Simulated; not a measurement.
# Cl2H6Si3: molecular dynamics

The plan is to follow the molecule's vibrations and see whether its bonds hold. The start is relaxed first. Runs: 40 steps of 3 fs at constant energy, with velocities drawn for 700 K; 40 steps of 2 fs at constant energy, with velocities drawn for 700 K. SMILES of the start: [SiH3][Si]([SiH3])(Cl)Cl.

All numbers below are computed with an electronic-structure code (RKS B3LYP-D4/STO-3G).

1 further run of the same task is left out (it didn't finish).

**1. The structure to begin with**

Bond lengths: Si1–Si2 2.220 Å, Si2–H3 1.460 Å, Si2–H4 1.460 Å, Si2–H5 1.460 Å, Si1–Cl6 2.130 Å, Si1–Cl7 2.128 Å, Si1–Si8 2.218 Å, Si8–H9 1.460 Å, Si8–H10 1.460 Å, Si8–H11 1.460 Å. Angles (14 of 18 angles, heavy atoms first): Si2–Si1–Cl6 109.4°, Si2–Si1–Cl7 109.5°, Si2–Si1–Si8 109.5°, Cl6–Si1–Cl7 109.5°, Cl6–Si1–Si8 109.5°, Cl7–Si1–Si8 109.5°, Si1–Si2–H3 109.5°, Si1–Si2–H4 109.5°, Si1–Si2–H5 109.5°, Si1–Si8–H9 109.5°, Si1–Si8–H10 109.5°, Si1–Si8–H11 109.5°, H3–Si2–H4 109.4°, H3–Si2–H5 109.4°.

Structure file:

```xyz
11

Si    0.0000    0.0000    0.0000
Si    0.0000    0.0000    2.2200
H    -1.3148   -0.4067    2.7074
H     1.0096   -0.9353    2.7074
H     0.3052    1.3420    2.7074
Cl    2.0086    0.0000   -0.7093
Cl   -1.0032    1.7381   -0.7093
Si   -1.0456   -1.8115   -0.7393
H    -1.7029   -2.4846    0.3772
H    -2.0454   -1.4265   -1.7311
H    -0.0777   -2.7173   -1.3511
```

**2. Relaxing the start**

input.yaml reads:

```yaml
crystal:
  periodic: [false, false, false]
  atoms:
    - { symbol: Si, position_ang: [0.0, 0.0, 0.0] }
    - { symbol: Si, position_ang: [0.0, 0.0, 2.22] }
    - { symbol: H, position_ang: [-1.3148, -0.4067, 2.7074] }
    - { symbol: H, position_ang: [1.0096, -0.9353, 2.7074] }
    - { symbol: H, position_ang: [0.3052, 1.342, 2.7074] }
    - { symbol: Cl, position_ang: [2.0086, 0.0, -0.7093] }
    - { symbol: Cl, position_ang: [-1.0032, 1.7381, -0.7093] }
    - { symbol: Si, position_ang: [-1.0456, -1.8115, -0.7393] }
    - { symbol: H, position_ang: [-1.7029, -2.4846, 0.3772] }
    - { symbol: H, position_ang: [-2.0454, -1.4265, -1.7311] }
    - { symbol: H, position_ang: [-0.0777, -2.7173, -1.3511] }
basis:
  gaussian: { orbitals: STO-3G }
hamiltonian:
  xc: b3lyp
  dispersion: d4
relax:
  f_tol: 0.02
  max_steps: 40
```

Command:

```bash
$ dft run input.yaml --threads 1 --pin off --max-ram 2048MiB --backend cpu --events-out ev --progress --plain --runs-dir out
```

The log of the run (excerpt; [...] marks lines left out):

```text
Warning: RAYON_NUM_THREADS=1 ignored (pool sized by the plan → 1); use --threads N
[...]
Functional definition: B3LYP
[...]
642 factors; integrals over basis functions are off by at most 1.1e-5 eV
[...]
mean field -48232.78468318 eV, -1772.5221437511 hartree, gradient 3.3e-5 eV, S^2 0.000000; 0 other end points of the search recorded, 0 dependent functions left out
[...]
reference -48232.78490567 eV, -1772.5221519275 hartree; 41, 41 occupied and 10, 10 virtual orbitals, 642 factors
relax step   1: F+E_penalty+E_count = -48233.41937334 eV  Δ(F+E_penalty+E_count) = +0.000e0 eV  max|allowed force component| = 1.397e0 eV/Å  Δτ_max = 0.0000 Å  (19 SCF iters, accepted)
[...]
relax step   4: F+E_penalty+E_count = -48233.56161487 eV  Δ(F+E_penalty+E_count) = -7.465e-3 eV  max|allowed force component| = 2.757e-2 eV/Å  Δτ_max = 0.0694 Å  (19 SCF iters, accepted)
[...]
relax step   7: F+E_penalty+E_count = -48233.56857864 eV  Δ(F+E_penalty+E_count) = -1.649e-3 eV  max|allowed force component| = 5.424e-2 eV/Å  Δτ_max = 0.0290 Å  (19 SCF iters, accepted)
[...]
relax step  10: F+E_penalty+E_count = -48233.57416572 eV  Δ(F+E_penalty+E_count) = -2.424e-3 eV  max|allowed force component| = 6.054e-2 eV/Å  Δτ_max = 0.0714 Å  (19 SCF iters, accepted)
[...]
relax step  11: F+E_penalty+E_count = -48233.57562159 eV  Δ(F+E_penalty+E_count) = -1.456e-3 eV  max|allowed force component| = 5.905e-2 eV/Å  Δτ_max = 0.0730 Å  (19 SCF iters, accepted)
[...]
relax step  12: F+E_penalty+E_count = -48233.57720794 eV  Δ(F+E_penalty+E_count) = -1.586e-3 eV  max|allowed force component| = 1.735e-1 eV/Å  Δτ_max = 0.1093 Å  (19 SCF iters, accepted)
[...]
642 factors; integrals over basis functions are off by at most 2.0e-5 eV
```

**3. More of the same log: start relaxed**

Output, continued:

```text
mean field -48232.95927393 eV, -1772.5285598430 hartree, gradient 1.7e-5 eV, S^2 0.000000; 0 other end points of the search recorded, 0 dependent functions left out
the calculation of the forces begins
reference -48232.95950168 eV, -1772.5285682125 hartree; 41, 41 occupied and 10, 10 virtual orbitals, 642 factors
relax step  13: F+E_penalty+E_count = -48233.57924627 eV  Δ(F+E_penalty+E_count) = -2.038e-3 eV  max|allowed force component| = 1.550e-1 eV/Å  Δτ_max = 0.0314 Å  (20 SCF iters, accepted)
these checks for a lower state are left out or cut short: starts, cluster_reference, orbital_swaps, neighbouring_geometries, increment
642 factors; integrals over basis functions are off by at most 2.2e-5 eV
mean field -48232.96256110 eV, -1772.5286806443 hartree, gradient 1.8e-5 eV, S^2 0.000000; 0 other end points of the search recorded, 0 dependent functions left out
the calculation of the forces begins
reference -48232.96278784 eV, -1772.5286889768 hartree; 41, 41 occupied and 10, 10 virtual orbitals, 642 factors
relax step  14: F+E_penalty+E_count = -48233.58305995 eV  Δ(F+E_penalty+E_count) = -3.814e-3 eV  max|allowed force component| = 8.448e-3 eV/Å  Δτ_max = 0.0733 Å  (19 SCF iters, accepted)
these checks for a lower state are left out or cut short: starts, cluster_reference, orbital_swaps, neighbouring_geometries, increment
642 factors; integrals over basis functions are off by at most 2.6e-5 eV
mean field -48232.96403590 eV, -1772.5287348420 hartree, gradient 2.6e-5 eV, S^2 0.000000; 0 other end points of the search recorded, 0 dependent functions left out
the calculation of the forces begins
reference -48232.96426219 eV, -1772.5287431582 hartree; 41, 41 occupied and 10, 10 virtual orbitals, 642 factors
relax step  15: F+E_penalty+E_count = -48233.58465516 eV  Δ(F+E_penalty+E_count) = -1.595e-3 eV  max|allowed force component| = 1.496e-1 eV/Å  Δτ_max = 0.1448 Å  (18 SCF iters, accepted)
these checks for a lower state are left out or cut short: starts, cluster_reference, orbital_swaps, neighbouring_geometries, increment
642 factors; integrals over basis functions are off by at most 2.5e-5 eV
mean field -48232.96582320 eV, -1772.5288005240 hartree, gradient 1.2e-5 eV, S^2 0.000000; 0 other end points of the search recorded, 0 dependent functions left out
the calculation of the forces begins
reference -48232.96604962 eV, -1772.5288088448 hartree; 41, 41 occupied and 10, 10 virtual orbitals, 642 factors
relax step  16: F+E_penalty+E_count = -48233.58627612 eV  Δ(F+E_penalty+E_count) = -1.621e-3 eV  max|allowed force component| = 5.545e-2 eV/Å  Δτ_max = 0.0159 Å  (17 SCF iters, accepted)
these checks for a lower state are left out or cut short: starts, cluster_reference, orbital_swaps, neighbouring_geometries, increment
642 factors; integrals over basis functions are off by at most 2.6e-5 eV
mean field -48232.96703830 eV, -1772.5288451783 hartree, gradient 1.7e-5 eV, S^2 0.000000; 0 other end points of the search recorded, 0 dependent functions left out
the calculation of the forces begins
reference -48232.96726523 eV, -1772.5288535178 hartree; 41, 41 occupied and 10, 10 virtual orbitals, 642 factors
relax step  17: F+E_penalty+E_count = -48233.58746106 eV  Δ(F+E_penalty+E_count) = -1.185e-3 eV  max|allowed force component| = 4.247e-3 eV/Å  Δτ_max = 0.0484 Å  (19 SCF iters, accepted)
these checks for a lower state are left out or cut short: starts, cluster_reference, orbital_swaps, neighbouring_geometries, increment
642 factors; integrals over basis functions are off by at most 2.7e-5 eV
mean field evaluation 96: about -48232.9437 eV, gradient 2.5e0 eV
mean field -48232.96774444 eV, -1772.5288711284 hartree, gradient 2.2e-5 eV, S^2 0.000000; 0 other end points of the search recorded, 0 dependent functions left out
the calculation of the forces begins
reference -48232.96797357 eV, -1772.5288795486 hartree; 41, 41 occupied and 10, 10 virtual orbitals, 642 factors
relax step  18: F+E_penalty+E_count = -48233.58782369 eV  Δ(F+E_penalty+E_count) = -3.626e-4 eV  max|allowed force component| = 1.453e-1 eV/Å  Δτ_max = 0.1348 Å  (18 SCF iters, accepted)
these checks for a lower state are left out or cut short: starts, cluster_reference, orbital_swaps, neighbouring_geometries, increment
642 factors; integrals over basis functions are off by at most 2.7e-5 eV
mean field -48232.96854599 eV, -1772.5289005849 hartree, gradient 2.0e-5 eV, S^2 0.000000; 0 other end points of the search recorded, 0 dependent functions left out
the calculation of the forces begins
reference -48232.96877495 eV, -1772.5289089988 hartree; 41, 41 occupied and 10, 10 virtual orbitals, 642 factors
relax step  19: F+E_penalty+E_count = -48233.58890159 eV  Δ(F+E_penalty+E_count) = -1.078e-3 eV  max|allowed force component| = 2.465e-2 eV/Å  Δτ_max = 0.0098 Å  (17 SCF iters, accepted)
these checks for a lower state are left out or cut short: starts, cluster_reference, orbital_swaps, neighbouring_geometries, increment
642 factors; integrals over basis functions are off by at most 2.7e-5 eV
mean field -48232.96880107 eV, -1772.5289099588 hartree, gradient 1.6e-5 eV, S^2 0.000000; 0 other end points of the search recorded, 0 dependent functions left out
the calculation of the forces begins
reference -48232.96903013 eV, -1772.5289183766 hartree; 41, 41 occupied and 10, 10 virtual orbitals, 642 factors
relax step  20: F+E_penalty+E_count = -48233.58914099 eV  Δ(F+E_penalty+E_count) = -2.394e-4 eV  max|allowed force component| = 1.633e-3 eV/Å  Δτ_max = 0.0188 Å  (17 SCF iters, accepted)
these checks for a lower state are left out or cut short: starts, cluster_reference, orbital_swaps, neighbouring_geometries, increment
642 factors; integrals over basis functions are off by at most 2.7e-5 eV
mean field -48232.96899871 eV, -1772.5289172218 hartree, gradient 1.7e-5 eV, S^2 0.000000; 0 other end points of the search recorded, 0 dependent functions left out
the calculation of the forces begins
reference -48232.96922846 eV, -1772.5289256650 hartree; 41, 41 occupied and 10, 10 virtual orbitals, 642 factors
relax step  21: F+E_penalty+E_count = -48233.58934641 eV  Δ(F+E_penalty+E_count) = -2.054e-4 eV  max|allowed force component| = 1.602e-2 eV/Å  Δτ_max = 0.0535 Å  (19 SCF iters, accepted)
642 factors; integrals over basis functions are off by at most 2.7e-5 eV
mean field evaluation 128: about -48232.9690 eV, gradient 1.2e-4 eV
mean field -48232.96899871 eV, -1772.5289172218 hartree, gradient 1.7e-5 eV, S^2 0.000000; 1 other end points of the search recorded, 0 dependent functions left out
the calculation of the forces begins
reference -48232.96922846 eV, -1772.5289256650 hartree; 41, 41 occupied and 10, 10 virtual orbitals, 642 factors
Total energy: -48233.58957616 eV, -1772.5517230226 hartree
Atom 0 at    -0.179674    -0.008251     0.070312 Å, force     0.002755    -0.001274     0.000446 eV/Å
Atom 1 at     0.171241     0.019639     2.318649 Å, force    -0.001438    -0.003936    -0.000829 eV/Å
Atom 2 at    -1.093494    -0.175601     2.988179 Å, force     0.000405     0.000025    -0.001227 eV/Å
Atom 3 at     1.060538    -1.065320     2.661925 Å, force     0.001244     0.000026     0.000624 eV/Å
Atom 4 at     0.752035     1.277366     2.722442 Å, force     0.000848     0.002659    -0.000393 eV/Å
Atom 5 at     1.677291     0.387601    -0.888177 Å, force    -0.000227     0.000460     0.000480 eV/Å
Atom 6 at    -1.456404     1.622294    -0.413318 Å, force    -0.002508     0.003109    -0.001182 eV/Å
Atom 7 at    -1.060667    -1.889395    -0.858955 Å, force    -0.004898    -0.014746    -0.002901 eV/Å
Atom 8 at    -2.333475    -2.162569    -0.232087 Å, force     0.012760     0.001599    -0.007985 eV/Å
Atom 9 at    -1.240620    -1.713865    -2.280620 Å, force     0.003153    -0.000190     0.016016 eV/Å
Atom 10 at    -0.162971    -2.993698    -0.609051 Å, force    -0.012096     0.012269    -0.003050 eV/Å
Dipole moment:    -0.183976    -0.641883     0.456667 e Å
```

It took 50 s on 1 thread of Intel Xeon Platinum 8488C (Sapphire Rapids), shared host; peak memory 0.16 GiB.

The steps of the relaxation:

```
step  energy from step 1 (eV)  largest force component (eV/Å)
   1                   0.0000                          1.3969
   2                  -0.0740                          0.4822
   3                  -0.1348                          0.0671
   4                  -0.1422                          0.0276
   5                  -0.1476                          0.1068
  6x                  -0.1386                          0.3666
   7                  -0.1492                          0.0542
   8                  -0.1524                          0.0641
  9x                  -0.1522                          0.2258
  10                  -0.1548                          0.0605
  11                  -0.1562                          0.0590
  12                  -0.1578                          0.1735
  13                  -0.1599                          0.1550
  14                  -0.1637                          0.0084
  15                  -0.1653                          0.1496
  16                  -0.1669                          0.0554
  17                  -0.1681                          0.0042
  18                  -0.1685                          0.1453
  19                  -0.1695                          0.0246
  20                  -0.1698                          0.0016
  21                  -0.1700                          0.0160
```

Step 1 is the start. 2 steps were tried and not accepted (marked x).

After: Bond lengths: Si1–Si2 2.276 Å, Si2–H3 1.444 Å, Si2–H4 1.444 Å, Si2–H5 1.443 Å, Si1–Cl6 2.127 Å, Si1–Cl7 2.127 Å, Si1–Si8 2.276 Å, Si8–H9 1.445 Å, Si8–H10 1.444 Å, Si8–H11 1.445 Å. Angles (14 of 18 angles, heavy atoms first): Si2–Si1–Cl6 108.0°, Si2–Si1–Cl7 107.9°, Si2–Si1–Si8 118.2°, Cl6–Si1–Cl7 106.2°, Cl6–Si1–Si8 107.9°, Cl7–Si1–Si8 108.0°, Si1–Si2–H3 108.7°, Si1–Si2–H4 108.7°, Si1–Si2–H5 110.4°, Si1–Si8–H9 108.7°, Si1–Si8–H10 110.5°, Si1–Si8–H11 108.7°, H3–Si2–H4 109.1°, H3–Si2–H5 109.9°.

**4. Run 1**

40 steps of 3 fs at constant energy, with velocities drawn for 700 K, from the relaxed start.

input.yaml reads:

```yaml
crystal:
  periodic: [false, false, false]
  atoms:
    - { symbol: Si, position_ang: [-0.179674, -0.008251, 0.070312] }
    - { symbol: Si, position_ang: [0.171241, 0.019639, 2.318649] }
    - { symbol: H, position_ang: [-1.093494, -0.175601, 2.988179] }
    - { symbol: H, position_ang: [1.060538, -1.06532, 2.661925] }
    - { symbol: H, position_ang: [0.752035, 1.277366, 2.722442] }
    - { symbol: Cl, position_ang: [1.677291, 0.387601, -0.888177] }
    - { symbol: Cl, position_ang: [-1.456404, 1.622294, -0.413318] }
    - { symbol: Si, position_ang: [-1.060667, -1.889395, -0.858955] }
    - { symbol: H, position_ang: [-2.333475, -2.162569, -0.232087] }
    - { symbol: H, position_ang: [-1.24062, -1.713865, -2.28062] }
    - { symbol: H, position_ang: [-0.162971, -2.993698, -0.609051] }
basis:
  gaussian: { orbitals: STO-3G }
hamiltonian:
  xc: b3lyp
  dispersion: d4
md:
  timestep: 3.0
  n_steps: 40
  ensemble: nve
  temperature: 700.0
  initial_velocities: maxwell_boltzmann
  seed: 655887
```

Command:

```bash
$ dft run input.yaml --threads 1 --pin off --max-ram 2048MiB --backend cpu --events-out ev --progress --plain --runs-dir out
```

The log of the run (excerpt; [...] marks lines left out):

```text
Warning: RAYON_NUM_THREADS=1 ignored (pool sized by the plan → 1); use --threads N
[...]
[... 1 set-up line as earlier in the session ...]
[...]
642 factors; integrals over basis functions are off by at most 7.7e-6 eV
[...]
mean field -48232.96900822 eV, -1772.5289175713 hartree, gradient 1.3e-5 eV, S^2 0.000000; 0 other end points of the search recorded, 0 dependent functions left out
[...]
reference -48232.96923863 eV, -1772.5289260389 hartree; 41, 41 occupied and 10, 10 virtual orbitals, 642 factors
md step     0: t =     0.00 fs  T =   700.0 K  F+E_penalty+E_count = -48233.58935591 eV  E_kin = 0.814338 eV  conserved = -48232.77501792 eV  (19 SCF iters)
[...]
md step    10: t =    30.00 fs  T =   684.6 K  F+E_penalty+E_count = -48233.31006816 eV  E_kin = 0.796390 eV  conserved = -48232.51367818 eV  (19 SCF iters, 7 dispersion substeps)
[...]
Atom 1 at     0.309401     0.158020     2.435696 Å, force    -0.215919    -0.199636    -1.149700 eV/Å
Atom 2 at    -0.939095     0.054021     3.195204 Å, force     0.575331    -0.133596    -0.077043 eV/Å
Atom 3 at     1.284080    -0.903201     2.689531 Å, force    -0.529624     0.182463     0.174727 eV/Å
Atom 4 at     0.964225     1.415492     2.705660 Å, force    -0.105561     0.074347    -0.001975 eV/Å
Atom 5 at     1.640403     0.310382    -0.887703 Å, force    -0.962801    -0.327146     0.305236 eV/Å
Atom 6 at    -1.512554     1.581489    -0.402866 Å, force     0.134859    -0.322105    -0.011514 eV/Å
Atom 7 at    -1.345617    -2.095562    -0.204852 Å, force    -0.855012     1.567209    -1.336789 eV/Å
Atom 8 at    -2.442577    -1.741577    -1.243788 Å, force     1.163609    -0.650981     1.251448 eV/Å
Atom 9 at     9.346578     4.030748   -27.211950 Å, force    -0.000575    -0.000340     0.001498 eV/Å
Atom 10 at    -2.015360    -2.152024     1.092285 Å, force    -0.194517    -0.291303    -0.042089 eV/Å
Dipole moment:    -0.297829    -0.822751     0.741250 e Å
```

Wall time 99 s (1 thread of Intel Xeon Platinum 8488C (Sapphire Rapids), shared host); peak memory 0.15 GiB.

**5. Frames and traces**

The trajectory, every 3 steps (energies from step 0):

```
time (fs)  T (K)  potential energy change (meV/atom)  total energy change (meV/atom)
      0.0    700                                 0.0                            0.00
      9.0    219                                81.3                           30.42
     18.0    350                                47.7                           10.62
     27.0    488                                70.3                           47.89
     36.0    631                               113.6                          106.27
     45.0   1795                               341.0                          456.77
     54.0   6659                               762.6                         1392.88
     63.0   6500                               780.2                         1393.54
     72.0   6387                               790.1                         1391.59
     81.0   6359                               796.5                         1394.89
     90.0   6539                               774.6                         1392.16
     99.0   6245                               811.9                         1398.39
    108.0   6280                               807.0                         1397.17
    117.0   6415                               789.3                         1393.73
    120.0   6392                               791.8                         1393.83
```

time (fs), T (K) and a bar:
```
      0.0        700 ##
      6.0        421 #
      9.0        219 
     15.0        329 
     21.0        282 
     27.0        488 #
     30.0        685 #
     36.0        631 #
     42.0        999 ##
     48.0       9716 ##############################
     51.0       7032 ######################
     57.0       6619 ####################
     63.0       6500 ####################
     69.0       6329 ###################
     72.0       6387 ###################
     78.0       6367 ###################
     84.0       6448 ####################
     90.0       6539 ####################
     93.0       6415 ####################
     99.0       6245 ###################
    105.0       6299 ###################
    111.0       6264 ###################
    114.0       6360 ###################
    120.0       6392 ####################
```

Bonds that form or break, judged by distance (formed within 1.15 times the sum of covalent radii and held on average over 12 fs, broken when stretched by half; pairs already stretched at the start don't count as bonds):

```
time (fs)     bond   event
     48.0  Si8–H10  breaks
```

Reading of run 1. The run blows up, reaching 9716 K, so it describes no real motion.

**6. Run 2**

40 steps of 2 fs at constant energy, with velocities drawn for 700 K, from the relaxed start.

input.yaml, as its differences from that of step 4:

```diff
@@ -20,3 +20,3 @@
 md:
-  timestep: 3.0
+  timestep: 2.0
   n_steps: 40
@@ -25,2 +25,2 @@
   initial_velocities: maxwell_boltzmann
-  seed: 655887
+  seed: 702326
```

Command:

```bash
$ dft run input.yaml --threads 1 --pin off --max-ram 2048MiB --backend cpu --events-out ev --progress --plain --runs-dir out
```

The log of the run (excerpt; [...] marks lines left out):

```text
Warning: RAYON_NUM_THREADS=1 ignored (pool sized by the plan → 1); use --threads N
[...]
[... 1 set-up line as earlier in the session ...]
[...]
642 factors; integrals over basis functions are off by at most 7.7e-6 eV
[...]
mean field -48232.96900822 eV, -1772.5289175713 hartree, gradient 1.3e-5 eV, S^2 0.000000; 0 other end points of the search recorded, 0 dependent functions left out
[...]
reference -48232.96923863 eV, -1772.5289260389 hartree; 41, 41 occupied and 10, 10 virtual orbitals, 642 factors
md step     0: t =     0.00 fs  T =   700.0 K  F+E_penalty+E_count = -48233.58935591 eV  E_kin = 0.814338 eV  conserved = -48232.77501792 eV  (19 SCF iters)
[...]
md step    10: t =    20.00 fs  T =   308.8 K  F+E_penalty+E_count = -48233.07476817 eV  E_kin = 0.359211 eV  conserved = -48232.71555739 eV  (20 SCF iters, 5 dispersion substeps)
[...]
Atom 1 at     0.200038    -0.079959     2.310078 Å, force     1.842496     0.543427     0.539641 eV/Å
Atom 2 at    -0.981379    -0.389240     3.044090 Å, force    -0.549492    -0.178351     0.103683 eV/Å
Atom 3 at     1.214333    -1.145537     2.596642 Å, force    -0.856390     0.847499    -0.321411 eV/Å
Atom 4 at     0.734513     1.223051     2.851631 Å, force    -0.513596    -1.208465    -0.720975 eV/Å
Atom 5 at     1.709669     0.527534    -0.849314 Å, force    -0.499898    -0.469246     0.164955 eV/Å
Atom 6 at    -1.428295     1.614594    -0.503657 Å, force     0.083959    -0.191807     0.246672 eV/Å
Atom 7 at    -1.171963    -1.907670    -0.785249 Å, force    -1.203230     0.210080     2.380833 eV/Å
Atom 8 at    -2.548417    -2.010976    -0.107507 Å, force     1.634636     0.191868    -1.262875 eV/Å
Atom 9 at    -1.055606    -2.121254    -2.164018 Å, force    -0.324920     0.052683    -1.267036 eV/Å
Atom 10 at    -0.352904    -2.881854    -0.161130 Å, force     0.268291    -0.784678     0.259897 eV/Å
Dipole moment:    -0.274811    -0.735028     0.355302 e Å
```

It took 96 s on 1 thread of Intel Xeon Platinum 8488C (Sapphire Rapids), shared host; peak memory 0.16 GiB.

(Part 1 of 2 ends here.)
